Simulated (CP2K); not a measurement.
# CH4GeS (SMILES [CH2]1[S][GeH2]1): AM1, part 2 of 2

CP2K 2026.2. The steps go on from the part before.

## (3) The doublet cation

Contents of calc.inp:

```
&GLOBAL
  PROJECT calc
  RUN_TYPE ENERGY_FORCE
  PRINT_LEVEL MEDIUM
&END GLOBAL

&FORCE_EVAL
  METHOD QS
  &DFT
    CHARGE 1
    MULTIPLICITY 2
    UKS T
    &QS
      METHOD AM1
      EPS_DEFAULT 1.0E-10
      &SE
        &COULOMB
          CUTOFF [angstrom] 50
          RC_RANGE [angstrom] 0
        &END COULOMB
        &EXCHANGE
          CUTOFF [angstrom] 50
          RC_RANGE [angstrom] 0
        &END EXCHANGE
      &END SE
    &END QS
    &POISSON
      PERIODIC NONE
      POISSON_SOLVER ANALYTIC
    &END POISSON
    &SCF
      SCF_GUESS ATOMIC
      EPS_SCF 1.0E-07
      MAX_SCF 80
      ADDED_MOS 2
      &DIAGONALIZATION
        ALGORITHM STANDARD
      &END DIAGONALIZATION
      &MIXING
        METHOD DIRECT_P_MIXING
        ALPHA 0.4
      &END MIXING
    &END SCF
    &PRINT
      &MOMENTS
        PERIODIC F
        REFERENCE COM
        MAX_MOMENT 1
      &END MOMENTS
      &MO ON
        ENERGIES T
        OCCUPATION_NUMBERS T
        NDIGITS 6
        &EACH
          QS_SCF 0
        &END EACH
        ADD_LAST NUMERIC
      &END MO
      &HIRSHFELD OFF
      &END HIRSHFELD
    &END PRINT
  &END DFT
  &SUBSYS
    &CELL
      ABC 11.9 10.9 11
      PERIODIC NONE
    &END CELL
    &COORD
      C     -0.758260    -0.174210    -0.582770
      S     -0.422190    -1.446900     0.760470
      Ge     0.770740     0.331910     0.467350
      H     -0.645900    -0.600980    -1.570960
      H     -1.720060     0.302930    -0.444850
      H      0.633200     1.428800     1.475920
      H      2.142470     0.158450    -0.105160
    &END COORD
    &TOPOLOGY
      &CENTER_COORDINATES
      &END CENTER_COORDINATES
    &END TOPOLOGY
  &END SUBSYS
  &PRINT
    &FORCES ON
    &END FORCES
  &END PRINT
&END FORCE_EVAL
```

On the command line:

```bash
$ OMP_NUM_THREADS=1 cp2k.psmp -i calc.inp > calc.out 2>&1
```

What it wrote:

```text
CP2K| version string:                                       CP2K version 2026.2
 CP2K| Input file name                                                  calc.inp

 GLOBAL| Basis set file name                                           BASIS_SET
 GLOBAL| Potential file name                                           POTENTIAL
 GLOBAL| Coordinate file name                                      __STD_INPUT__
 GLOBAL| Method name                                                        CP2K
 GLOBAL| Project name                                                       calc
 GLOBAL| Run type                                                   ENERGY_FORCE
 GLOBAL| FFT library                                                       FFTW3
 GLOBAL| Diagonalization library                                       ScaLAPACK
 GLOBAL| Global print level                                               MEDIUM
 GLOBAL| Total number of message passing processes                             1
 GLOBAL| Number of threads for this process                                    1
 GLOBAL| CPU model name                                                  UNKNOWN

 CELL| Volume [angstrom^3]:                                          1426.810000
 CELL| Vector a [angstrom]:      11.900     0.000     0.000   |a| =    11.900000
 CELL| Vector b [angstrom]:       0.000    10.900     0.000   |b| =    10.900000
 CELL| Vector c [angstrom]:       0.000     0.000    11.000   |c| =    11.000000
 CELL| Angle (b,c), alpha [degree]:                                    90.000000
 CELL| Angle (a,c), beta  [degree]:                                    90.000000
 CELL| Angle (a,b), gamma [degree]:                                    90.000000
 CELL| Numerically orthorhombic:                                             YES
 CELL| Periodicity                                                          NONE

 GENERATE|  Preliminary Number of Bonds generated:                             0
 GENERATE|  Achieved consistency in connectivity generation.

                                   2008 - 2015

 SEMIEMPIRICAL|                             Coulomb Integral cutoff/taper values
 SEMIEMPIRICAL| Cutoff [a.u.]                                             94.486
 SEMIEMPIRICAL| Taper  [a.u.]                                             94.486
 SEMIEMPIRICAL| Range  [a.u.]                                              0.000

 SEMIEMPIRICAL|                            Exchange Integral cutoff/taper values
 SEMIEMPIRICAL| Cutoff [a.u.]                                             94.486
 SEMIEMPIRICAL| Taper  [a.u.]                                             94.486
 SEMIEMPIRICAL| Range  [a.u.]                                              0.000

 ATOMIC KIND INFORMATION

  1. Atomic kind: C                                     Number of atoms:       1

     Orbital Basis Set                                             Carbon_STO-6G

       Number of orbital shell sets:                                           2
       Number of orbital shells:                                               2
       Number of primitive Cartesian functions:                               12
       Number of Cartesian basis functions:                                    4
       Number of spherical basis functions:                                    4
       Norm type:                                                              2

     AE Potential information for                                         Carbon
       Gaussian exponent of the core charge distribution:               3.373250
       Electronic configuration (s p d ...):                       2   2   0   0

  2. Atomic kind: S                                     Number of atoms:       1

     Orbital Basis Set                                             Sulfur_STO-6G

       Number of orbital shell sets:                                           2
       Number of orbital shells:                                               2
       Number of primitive Cartesian functions:                               12
       Number of Cartesian basis functions:                                    4
       Number of spherical basis functions:                                    4
       Norm type:                                                              2

     AE Potential information for                                         Sulfur
       Gaussian exponent of the core charge distribution:               1.922338
       Electronic configuration (s p d ...):                       2   4   0   0

  3. Atomic kind: Ge                                    Number of atoms:       1

     Orbital Basis Set                                          Germanium_STO-6G

       Number of orbital shell sets:                                           2
       Number of orbital shells:                                               2
       Number of primitive Cartesian functions:                               12
       Number of Cartesian basis functions:                                    4
       Number of spherical basis functions:                                    4
       Norm type:                                                              2

     AE Potential information for                                      Germanium
       Gaussian exponent of the core charge distribution:               1.343725
       Electronic configuration (s p d ...):                       2   2   0   0

  4. Atomic kind: H                                     Number of atoms:       4

     Orbital Basis Set                                           Hydrogen_STO-6G

[... 87 lines left out ...]
  Step     Update method      Time    Convergence         Total energy    Change
[... 53 lines left out ...]
  *** SCF run converged in    51 steps ***

  Core-core repulsion energy [eV]:                            759.60562213749006
  Core Hamiltonian energy [eV]:                              -673.77187242731532
  Two-electron integral energy [eV]:                        -1070.18802139656236
  Electronic energy [eV]:                                   -1208.86588312559638

  Total energy [eV]:                                         -449.26026098810644

  Atomic reference energy [eV]:                               460.05055602191936
  Heat of formation [kcal/mol]:                               248.83013446231098

 MO| ALPHA EIGENVALUES AND OCCUPATION NUMBERS
 MO|
 MO|  Index      Eigenvalue [a.u.]        Eigenvalue [eV]             Occupation
 MO|      1              -1.300741             -35.394965               1.000000
 MO|      2              -0.904684             -24.617692               1.000000
 MO|      3              -0.776240             -21.122573               1.000000
[... 7 lines of this table left out ...]
 MO|     11              -0.217201              -5.910330               0.000000
 MO| Sum:                                                               9.000000
 MO| E(Fermi):           -0.615978 a.u.        -16.761601 eV
 MO| Band gap:            0.324939 a.u.          8.842032 eV

 MO| BETA EIGENVALUES AND OCCUPATION NUMBERS
 MO|
 MO|  Index      Eigenvalue [a.u.]        Eigenvalue [eV]             Occupation
 MO|      1              -1.304410             -35.494814               1.000000
 MO|      2              -0.827782             -22.525082               1.000000
 MO|      3              -0.750074             -20.410553               1.000000
[... 6 lines of this table left out ...]
 MO|     10              -0.262083              -7.131637               0.000000
 MO| Sum:                                                               8.000000
 MO| E(Fermi):           -0.589308 a.u.        -16.035895 eV
 MO| Band gap:            0.286207 a.u.          7.788090 eV

 POPULATION ANALYSIS

 # Atom  Element  Kind  Atomic population (alpha,beta)   Net charge  Spin moment
      1     C        1           2.090594     2.342390    -0.432984    -0.251796
      2     S        2           3.484988     2.033512     0.481500     1.451476
      3     Ge       3           1.599730     1.921009     0.479262    -0.321279
      4     H        4           0.418946     0.389574     0.191480     0.029371
      5     H        4           0.418903     0.389545     0.191552     0.029358
      6     H        4           0.493453     0.462008     0.044539     0.031444
      7     H        4           0.493387     0.461961     0.044652     0.031426
 # Total charge and spin         9.000000     8.000000     1.000000

 SE_DIPOLE| Dipole type                                             non-periodic
 SE_DIPOLE| Moment [a.u.]           0.54903181       0.50951856       0.11413035
 SE_DIPOLE| Moment [Debye]          1.39549953       1.29506688       0.29009039
 SE_DIPOLE| Derivative [a.u.]       0.00000000       0.00000000       0.00000000

 ENERGY| Total FORCE_EVAL ( QS ) energy [hartree]            -16.510011521514890

 FORCES| Atomic forces [hartree/bohr]
 FORCES|   Atom     x               y               z               |f|
 FORCES|      1  3.73818142E-03 -3.68299197E-02  3.32928528E-02   4.97878603E-02
 FORCES|      2 -3.99314301E-02 -2.75194455E-02 -1.59631227E-02   5.10554627E-02
 FORCES|      3  3.30138425E-02  4.56434909E-02 -5.15876994E-03   5.65672605E-02
[... 4 lines of this table left out ...]
 FORCES| Sum    -3.33066907E-16  2.91433544E-16 -2.49800181E-16
 FORCES| Total atomic force                                       5.08199966E-16

 MEMORY| Estimated peak process memory [MiB]                                 138

 -------------------------------------------------------------------------------
 ----                             MULTIGRID INFO                            ----
 -------------------------------------------------------------------------------
 total grid count     :          1806              cutoff [a.u.]            1.00

 -------------------------------------------------------------------------------
 -                                                                             -
 -                                T I M I N G                                  -
 -                                                                             -
 -------------------------------------------------------------------------------
 SUBROUTINE                       CALLS  ASD         SELF TIME        TOTAL TIME
                                MAXIMUM       AVERAGE  MAXIMUM  AVERAGE  MAXIMUM
 CP2K                                 1  1.0    0.003    0.003    0.130    0.130
 qs_forces                            1  2.0    0.000    0.000    0.122    0.122
 qs_energies                          1  3.0    0.000    0.000    0.121    0.121
 scf_env_do_scf                       1  4.0    0.000    0.000    0.119    0.119
 scf_env_do_scf_inner_loop           51  5.0    0.003    0.003    0.119    0.119
 qs_scf_new_mos                      51  6.0    0.001    0.001    0.088    0.088
 calculate_dm_sparse                102  7.0    0.000    0.000    0.058    0.058
 cp_dbcsr_plus_fm_fm_t              102  8.0    0.001    0.001    0.057    0.057
 dbcsr_multiply_generic             102  9.0    0.003    0.003    0.044    0.044
 qs_ks_update_qs_env                 51  6.0    0.000    0.000    0.023    0.023
 rebuild_ks_matrix                   52  6.9    0.000    0.000    0.023    0.023
 build_se_fock_matrix                52  7.9    0.001    0.001    0.023    0.023
 make_m2s                           204 10.0    0.001    0.001    0.022    0.022
 build_fock_matrix_coulomb           52  8.9    0.003    0.003    0.018    0.018
 dbcsr_finalize                    1785 11.2    0.004    0.004    0.014    0.014
 -------------------------------------------------------------------------------

 -------------------------------------------------------------------------------
```

Run time: 0.36 s. Hardware: 1 thread of Arm Neoverse V1, shared host.

## (4) What came out

What follows sums up all 2 parts.

At AM1:

| quantity | value |
| --- | --- |
| singlet CH4GeS: total energy | -16.82921 Eh |
| singlet CH4GeS: dipole moment | 2.63 D |
| singlet CH4GeS: HOMO energy | -9.12 eV |
| singlet CH4GeS: LUMO energy | -1.58 eV |
| singlet CH4GeS: HOMO–LUMO gap | 7.55 eV |
| singlet CH4GeS: heat of formation at this unrelaxed shape | 48.5 kcal/mol |
| singlet CH4GeS: largest force on an atom | 2.337 eV/Å |
| doublet cation: total energy | -16.51001 Eh |
| doublet cation: HOMO energy (highest over α and β) | -16.04 eV |
| doublet cation: LUMO energy (lowest over α and β) | -8.25 eV |
| doublet cation: heat of formation at this unrelaxed shape | 248.8 kcal/mol |
| doublet cation: largest force on an atom | 2.909 eV/Å |
| vertical ionisation energy (to the doublet cation) | 8.686 eV |

In words: Removing an electron at fixed nuclei costs 8.69 eV (200 kcal/mol). The largest force (singlet CH4GeS) is 2.34 eV/Å: the shape isn't a stationary point for this species at this level.
